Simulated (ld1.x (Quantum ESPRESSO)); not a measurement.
# Ge: generating and testing a TM potential, part 2 of 2

Aim: build the potential from the settings below, then test how well it stands in for the atom: other configurations, scattering, ghost states and the plane-wave cutoff that it needs.

ld1.x (Quantum ESPRESSO) 7.5; PBE, scalar-relativistic. The steps go on from the part before.

## (3) Configuration tests

The input, Ge.test.in:

```
 &input
   title='Ge', zed=32., rel=1, dft='PBE', iswitch=2,
   config='[Ar] 3d10 4s2 4p2 4f-2'
 /
 &test
   file_pseudo='Ge.UPF', nconf=8,
   configts(1)='3d10 4s2 4p2',
   configts(2)='3d10 4s2 4p1',
   configts(3)='3d10 4s2 4p0',
   configts(4)='3d10 4s1 4p0',
   configts(5)='3d9 4s2 4p3',
   configts(6)='3d10 4s1 4p3',
   configts(7)='3d10 4s1 4p2',
   configts(8)='3d10 4s2 4p1.5'
 /
```

Launch:

```sh
$ ld1.x < Ge.test.in > Ge.test.out
```

Ge.test.out, the pseudopotential blocks:

```text
     ---------------------- Testing the pseudopotential ----------------------

     Ge
     scalar relativistic calculation

     atomic number is 32.00   valence charge is 14.00
     dft =PBE   lsd =0 sic =0 latt =0  beta=0.20 tr2=1.0E-14
     mesh =1207 r(mesh) = 100.41023 xmin = -7.00 dx = 0.01250

     n l     nl             e AE (Ry)        e PS (Ry)    De AE-PS (Ry)
     3 2     3D   1(10.00)       -2.15431       -2.15432        0.00001
     1 0     4S   1( 2.00)       -0.86222       -0.86223        0.00000
     2 1     4P   1( 2.00)       -0.28630       -0.28629       -0.00001

     eps = 4.4E-15  iter = 21

     Etot =   -4197.669992 Ry,   -2098.834996 Ha,  -57112.209742 eV
     Etotps =  -191.158145 Ry,     -95.579072 Ha,   -2600.839053 eV

     Ekin =     219.283283 Ry,     109.641642 Ha,    2983.501058 eV
     Encl =    -536.344271 Ry,    -268.172135 Ha,   -7297.335557 eV
     Ehrt =     161.819611 Ry,      80.909806 Ha,    2201.667973 eV
     Ecxc =     -38.313793 Ry,     -19.156896 Ha,    -521.285707 eV
     (Ecc =      -9.783909 Ry,      -4.891954 Ha,    -133.116863 eV)
     Epseu=       2.397025 Ry,       1.198512 Ha,      32.613180 eV

     ---------------------- End of pseudopotential test ----------------------

     ---------------------- Testing the pseudopotential ----------------------

     Ge
     scalar relativistic calculation

     atomic number is 32.00   valence charge is 14.00
     dft =PBE   lsd =0 sic =0 latt =0  beta=0.20 tr2=1.0E-14
     mesh =1207 r(mesh) = 100.41023 xmin = -7.00 dx = 0.01250

     n l     nl             e AE (Ry)        e PS (Ry)    De AE-PS (Ry)
     3 2     3D   1(10.00)       -2.81637       -2.81332       -0.00304
     1 0     4S   1( 2.00)       -1.45956       -1.45944       -0.00012
     2 1     4P   1( 1.00)       -0.82628       -0.82619       -0.00009

     eps = 9.1E-15  iter = 22

     Etot =   -4197.122869 Ry,   -2098.561434 Ha,  -57104.765750 eV
     Etotps =  -190.610989 Ry,     -95.305495 Ha,   -2593.394628 eV
     dEtot_ae =       0.547123 Ry
     dEtot_ps =       0.547155 Ry,   Delta E=      -0.000032 Ry

     Ekin =     219.057688 Ry,     109.528844 Ha,    2980.431675 eV
     Encl =    -527.207430 Ry,    -263.603715 Ha,   -7173.022500 eV
     Ehrt =     153.098697 Ry,      76.549348 Ha,    2083.013889 eV
     Ecxc =     -37.883332 Ry,     -18.941666 Ha,    -515.428990 eV
     (Ecc =      -9.783909 Ry,      -4.891954 Ha,    -133.116863 eV)
     Epseu=       2.323388 Ry,       1.161694 Ha,      31.611298 eV

     ---------------------- End of pseudopotential test ----------------------

     ---------------------- Testing the pseudopotential ----------------------

     Ge
     scalar relativistic calculation

     atomic number is 32.00   valence charge is 14.00
     dft =PBE   lsd =0 sic =0 latt =0  beta=0.20 tr2=1.0E-14
     mesh =1207 r(mesh) = 100.41023 xmin = -7.00 dx = 0.01250

     n l     nl             e AE (Ry)        e PS (Ry)    De AE-PS (Ry)
     3 2     3D   1(10.00)       -3.61570       -3.60677       -0.00892  !
     1 0     4S   1( 2.00)       -2.14976       -2.14971       -0.00006
     2 1     4P   1( 0.00)       -1.45571       -1.45566       -0.00005

     eps = 8.9E-16  iter = 21

     Etot =   -4195.988126 Ry,   -2097.994063 Ha,  -57089.326796 eV
     Etotps =  -189.476192 Ry,     -94.738096 Ha,   -2577.954921 eV
     dEtot_ae =       1.681865 Ry
     dEtot_ps =       1.681953 Ry,   Delta E=      -0.000087 Ry

     Ekin =     218.801989 Ry,     109.400995 Ha,    2976.952720 eV
     Encl =    -516.319583 Ry,    -258.159792 Ha,   -7024.885801 eV
     Ehrt =     143.318990 Ry,      71.659495 Ha,    1949.954196 eV
     Ecxc =     -37.386267 Ry,     -18.693134 Ha,    -508.666077 eV
     (Ecc =      -9.783909 Ry,      -4.891954 Ha,    -133.116863 eV)
     Epseu=       2.108679 Ry,       1.054340 Ha,      28.690041 eV

     ---------------------- End of pseudopotential test ----------------------

     ---------------------- Testing the pseudopotential ----------------------

     Ge
     scalar relativistic calculation

     atomic number is 32.00   valence charge is 14.00
     dft =PBE   lsd =0 sic =0 latt =0  beta=0.20 tr2=1.0E-14
     mesh =1207 r(mesh) = 100.41023 xmin = -7.00 dx = 0.01250

     n l     nl             e AE (Ry)        e PS (Ry)    De AE-PS (Ry)
     3 2     3D   1(10.00)       -4.63739       -4.62195       -0.01545  !
     1 0     4S   1( 1.00)       -2.97339       -2.97514        0.00174
     2 1     4P   1( 0.00)       -2.20993       -2.21105        0.00112

     eps = 1.5E-15  iter = 19

     Etot =   -4193.431031 Ry,   -2096.715516 Ha,  -57054.535744 eV
     Etotps =  -186.918187 Ry,     -93.459093 Ha,   -2543.151489 eV
     dEtot_ae =       4.238961 Ry
     dEtot_ps =       4.239958 Ry,   Delta E=      -0.000997 Ry

     Ekin =     219.521712 Ry,     109.760856 Ha,    2986.745041 eV
     Encl =    -502.689817 Ry,    -251.344909 Ha,   -6839.443391 eV
     Ehrt =     131.745447 Ry,      65.872723 Ha,    1792.488121 eV
     Ecxc =     -36.744926 Ry,     -18.372463 Ha,    -499.940180 eV
     (Ecc =      -9.783909 Ry,      -4.891954 Ha,    -133.116863 eV)
     Epseu=       1.249398 Ry,       0.624699 Ha,      16.998919 eV

     ---------------------- End of pseudopotential test ----------------------

     ---------------------- Testing the pseudopotential ----------------------

     Ge
     scalar relativistic calculation

     atomic number is 32.00   valence charge is 14.00
     dft =PBE   lsd =0 sic =0 latt =0  beta=0.20 tr2=1.0E-14
     mesh =1207 r(mesh) = 100.41023 xmin = -7.00 dx = 0.01250

     n l     nl             e AE (Ry)        e PS (Ry)    De AE-PS (Ry)
     3 2     3D   1( 9.00)       -2.87521       -2.93789        0.06267  !
     1 0     4S   1( 2.00)       -1.03148       -1.03003       -0.00145
     2 1     4P   1( 3.00)       -0.37973       -0.37734       -0.00240

     eps = 9.0E-15  iter = 24

     Etot =   -4195.492471 Ry,   -2097.746235 Ha,  -57082.583060 eV
     Etotps =  -188.948837 Ry,     -94.474419 Ha,   -2570.779895 eV
     dEtot_ae =       2.177521 Ry
     dEtot_ps =       2.209307 Ry,   Delta E=      -0.031786 Ry

     Ekin =     208.493805 Ry,     104.246902 Ha,    2836.702725 eV
     Encl =    -517.589798 Ry,    -258.794899 Ha,   -7042.167962 eV
     Ehrt =     153.621222 Ry,      76.810611 Ha,    2090.123206 eV
     Ecxc =     -37.066141 Ry,     -18.533070 Ha,    -504.310539 eV
     (Ecc =      -9.783909 Ry,      -4.891954 Ha,    -133.116863 eV)
     Epseu=       3.592075 Ry,       1.796038 Ha,      48.872675 eV

     ---------------------- End of pseudopotential test ----------------------

     ---------------------- Testing the pseudopotential ----------------------

     Ge
     scalar relativistic calculation

     atomic number is 32.00   valence charge is 14.00
     dft =PBE   lsd =0 sic =0 latt =0  beta=0.20 tr2=1.0E-14
     mesh =1207 r(mesh) = 100.41023 xmin = -7.00 dx = 0.01250

     n l     nl             e AE (Ry)        e PS (Ry)    De AE-PS (Ry)
     3 2     3D   1(10.00)       -2.28210       -2.28121       -0.00088
     1 0     4S   1( 1.00)       -0.93246       -0.93253        0.00007
     2 1     4P   1( 3.00)       -0.33685       -0.33680       -0.00005

     eps = 2.9E-15  iter = 23

     Etot =   -4197.084042 Ry,   -2098.542021 Ha,  -57104.237489 eV
     Etotps =  -190.572087 Ry,     -95.286043 Ha,   -2592.865333 eV
     dEtot_ae =       0.585950 Ry
     dEtot_ps =       0.586058 Ry,   Delta E=      -0.000108 Ry

     Ekin =     220.081731 Ry,     110.040866 Ha,    2994.364496 eV
     Encl =    -534.795552 Ry,    -267.397776 Ha,   -7276.264164 eV
     Ehrt =     160.288787 Ry,      80.144394 Ha,    2180.840053 eV
     Ecxc =     -38.210096 Ry,     -19.105048 Ha,    -519.874842 eV
     (Ecc =      -9.783909 Ry,      -4.891954 Ha,    -133.116863 eV)
     Epseu=       2.063043 Ry,       1.031521 Ha,      28.069125 eV

     ---------------------- End of pseudopotential test ----------------------

     ---------------------- Testing the pseudopotential ----------------------

     Ge
     scalar relativistic calculation

     atomic number is 32.00   valence charge is 14.00
     dft =PBE   lsd =0 sic =0 latt =0  beta=0.20 tr2=1.0E-14
     mesh =1207 r(mesh) = 100.41023 xmin = -7.00 dx = 0.01250

     n l     nl             e AE (Ry)        e PS (Ry)    De AE-PS (Ry)
     3 2     3D   1(10.00)       -2.94373       -2.94021       -0.00352
     1 0     4S   1( 1.00)       -1.53157       -1.53162        0.00005
     2 1     4P   1( 2.00)       -0.88375       -0.88367       -0.00007

     eps = 8.3E-15  iter = 19

     Etot =   -4196.482228 Ry,   -2098.241114 Ha,  -57096.049396 eV
     Etotps =  -189.970269 Ry,     -94.985135 Ha,   -2584.677189 eV
     dEtot_ae =       1.187763 Ry
     dEtot_ps =       1.187875 Ry,   Delta E=      -0.000112 Ry

     Ekin =     219.902200 Ry,     109.951100 Ha,    2991.921855 eV
     Encl =    -525.661251 Ry,    -262.830626 Ha,   -7151.985674 eV
     Ehrt =     151.602972 Ry,      75.801486 Ha,    2062.663517 eV
     Ecxc =     -37.770443 Ry,     -18.885221 Ha,    -513.893050 eV
     (Ecc =      -9.783909 Ry,      -4.891954 Ha,    -133.116863 eV)
     Epseu=       1.956252 Ry,       0.978126 Ha,      26.616163 eV

     ---------------------- End of pseudopotential test ----------------------

     ---------------------- Testing the pseudopotential ----------------------

     Ge
     scalar relativistic calculation

     atomic number is 32.00   valence charge is 14.00
     dft =PBE   lsd =0 sic =0 latt =0  beta=0.20 tr2=1.0E-14
     mesh =1207 r(mesh) = 100.41023 xmin = -7.00 dx = 0.01250

     n l     nl             e AE (Ry)        e PS (Ry)    De AE-PS (Ry)
     3 2     3D   1(10.00)       -2.46527       -2.46409       -0.00117
     1 0     4S   1( 2.00)       -1.14653       -1.14647       -0.00006
     2 1     4P   1( 1.50)       -0.54268       -0.54263       -0.00004

     eps = 9.8E-15  iter = 19

     Etot =   -4197.464058 Ry,   -2098.732029 Ha,  -57109.407861 eV
     Etotps =  -190.952190 Ry,     -95.476095 Ha,   -2598.036900 eV
     dEtot_ae =       0.205934 Ry
     dEtot_ps =       0.205954 Ry,   Delta E=      -0.000020 Ry

     Ekin =     219.178966 Ry,     109.589483 Ha,    2982.081749 eV
     Encl =    -532.037914 Ry,    -266.018957 Ha,   -7238.744586 eV
     Ehrt =     157.642209 Ry,      78.821105 Ha,    2144.831525 eV
     Ecxc =     -38.110737 Ry,     -19.055369 Ha,    -518.522995 eV
     (Ecc =      -9.783909 Ry,      -4.891954 Ha,    -133.116863 eV)
     Epseu=       2.375286 Ry,       1.187643 Ha,      32.317409 eV

     ---------------------- End of pseudopotential test ----------------------
```

Energies count from the reference configuration 3d10 4s2 4p2; the error is all-electron less pseudo.

```csv
valence configuration,charge,ΔE all-electron (eV),error AE − PS (meV)
3d10 4s2 4p1,+1,7.444,-0.4
3d10 4s2 4p0,+2,22.883,-1.2
3d10 4s1 4p0,+3,57.674,-14
3d9 4s2 4p3,0,29.627,-432
3d10 4s1 4p3,0,7.972,-1.5
3d10 4s1 4p2,+1,16.160,-1.5
3d10 4s2 4p1.5,+0.5,2.802,-0.3
```

## (4) Does it scatter like the atom?

Taken from the files of the generation run. The phase is arctan(r·u′/u) with u = r·R, unwrapped, with energies in Ry. A pole is an energy at which the radial function vanishes at the test radius. The pseudo phase is shifted by a multiple of π to meet the all-electron one at the reference energy. Levels narrower than the energy grid can be missing from the poles. The last column is the largest difference on the grid between −1 and +1 Ry.

| channel | radius (bohr) | reference (Ry) | poles AE | poles PS | window around the reference with phases within 0.05 rad (Ry) | largest difference near zero (rad) |
| --- | --- | --- | --- | --- | --- | --- |
| s | 1.95 | -0.86 | 2.46 | 2.17 | below 3.4 | 0.009 |
| p | 1.95 | -0.29 | 4.06 | 3.86 | the whole range | 0.004 |
| d | 1.95 | -2.15 | -2.03 | -2.02 | below 0.9 | 0.043 |
| f | 1.95 | 0.45 | none | none | the whole range | 0.000 |

Phases (rad) along the scan:

| E (Ry) | d AE | d PS | p AE | p PS |
| --- | --- | --- | --- | --- |
| -4.00 | 1.305 | 1.306 | 1.277 | 1.277 |
| -3.52 | 1.280 | 1.281 | 1.252 | 1.252 |
| -3.04 | 1.236 | 1.238 | 1.221 | 1.220 |
| -2.56 | 1.097 | 1.101 | 1.179 | 1.178 |
| -2.08 | -1.482 | -1.481 | 1.121 | 1.120 |
| -1.60 | -1.781 | -1.777 | 1.037 | 1.036 |
| -1.12 | -1.853 | -1.847 | 0.903 | 0.903 |
| -0.64 | -1.907 | -1.898 | 0.668 | 0.668 |
| -0.16 | -1.966 | -1.952 | 0.230 | 0.230 |
| 0.32 | -2.042 | -2.018 | -0.399 | -0.401 |
| 0.80 | -2.153 | -2.110 | -0.885 | -0.889 |
| 1.28 | -2.331 | -2.248 | -1.151 | -1.157 |
| 1.76 | -2.646 | -2.475 | -1.301 | -1.307 |
| 2.24 | -3.176 | -2.861 | -1.394 | -1.402 |
| 2.72 | -3.752 | -3.402 | -1.459 | -1.468 |
| 3.20 | -4.122 | -3.873 | -1.507 | -1.517 |
| 3.68 | -4.328 | -4.163 | -1.545 | -1.557 |
| 4.16 | -4.452 | -4.333 | -1.577 | -1.592 |
| 4.64 | -4.533 | -4.440 | -1.606 | -1.624 |

## (5) Cutoff and ghost test in a Bessel basis

This step uses the generator's waves and projectors in a separate script. Basis: spherical Bessel functions vanishing at 20 bohr, q² up to the cutoff; potential fixed at the reference.

All-electron valence levels (Ry): 4s -0.8622, 4p -0.2863, 3d -2.1543. The lowest levels of each channel (Ry) by cutoff; the last column sums, over occupied levels, occupation times the distance from the level at 400 Ry. A positive value at high cutoff is not a bound level.

| cutoff (Ry) | s #1 | s #2 | p #1 | p #2 | f #1 | d #1 | Σ f·Δε (mRy) |
| --- | --- | --- | --- | --- | --- | --- | --- |
| 8 | -0.8768 | -0.0567 | -0.2807 | 0.0242 | 0.1080 | 0.0523 | 22106.2 |
| 18 | -7.0764 | -0.8546 | -0.2865 | 0.0238 | 0.1080 | 0.0512 | 22071.2 |
| 35 | -17.2784 | -0.8609 | -0.4059 | -0.2621 | 0.1080 | 0.0486 | 22079.5 |
| 55 | -22.6192 | -0.8621 | -4.1628 | -0.2860 | 0.1080 | -0.2671 | 18872.9 |
| 90 | -24.7375 | -0.8622 | -6.4809 | -0.2863 | 0.1080 | -1.6958 | 4585.4 |
| 140 | -24.9298 | -0.8622 | -7.1514 | -0.2863 | 0.1080 | -2.1383 | 160.6 |
| 180 | -24.9323 | -0.8622 | -7.1638 | -0.2863 | 0.1080 | -2.1535 | 8.0 |
| 230 | -24.9348 | -0.8622 | -7.1650 | -0.2863 | 0.1080 | -2.1538 | 5.5 |
| 400 | -24.9358 | -0.8622 | -7.1658 | -0.2863 | 0.1080 | -2.1543 | 0.0 |

The sum stays within 10 mRy from 180 Ry and within 1 mRy only somewhere over 300 Ry. The sum leaves out empty levels, which can need more. Ghost test: ghost states, bound below the all-electron valence or empty levels of the same l: s at -339.3 eV, p at -97.5 eV.

## (6) Results

The summary covers parts 1 to 2.

| quantity | value |
| --- | --- |
| cutoffs for 10 and 1 mRy, occupied levels | 180 Ry and over 300 Ry |
| bound ghosts | s at -339.27 eV, p at -97.50 eV |
| largest test error (AE − PS) | -432 meV, for 3d9 4s2 4p3 |
| largest phase difference near zero energy, channels read | 0.043 rad |

In words: It has a bound ghost (s, p), a state that the atom doesn't have, and that rules the file out. By total energies transferability is poor: the largest error is 432 meV on 29.6 eV, for 3d9 4s2 4p3. The potential is very hard: the looser tolerance needs 180 Ry. The tighter tolerance needs over 300 Ry, and converged work needs a cutoff nearer that. The slowest occupied level is 3d: taken alone it needs 180 Ry to come within 1 mRy, against 45 Ry for 4p. Of the channels read, d scatters worst near zero energy, by up to 0.04 rad.

The run behind this took 1.8 s of wall time on one thread of Arm Neoverse V1. The machine was shared with other jobs, which can slow a run.
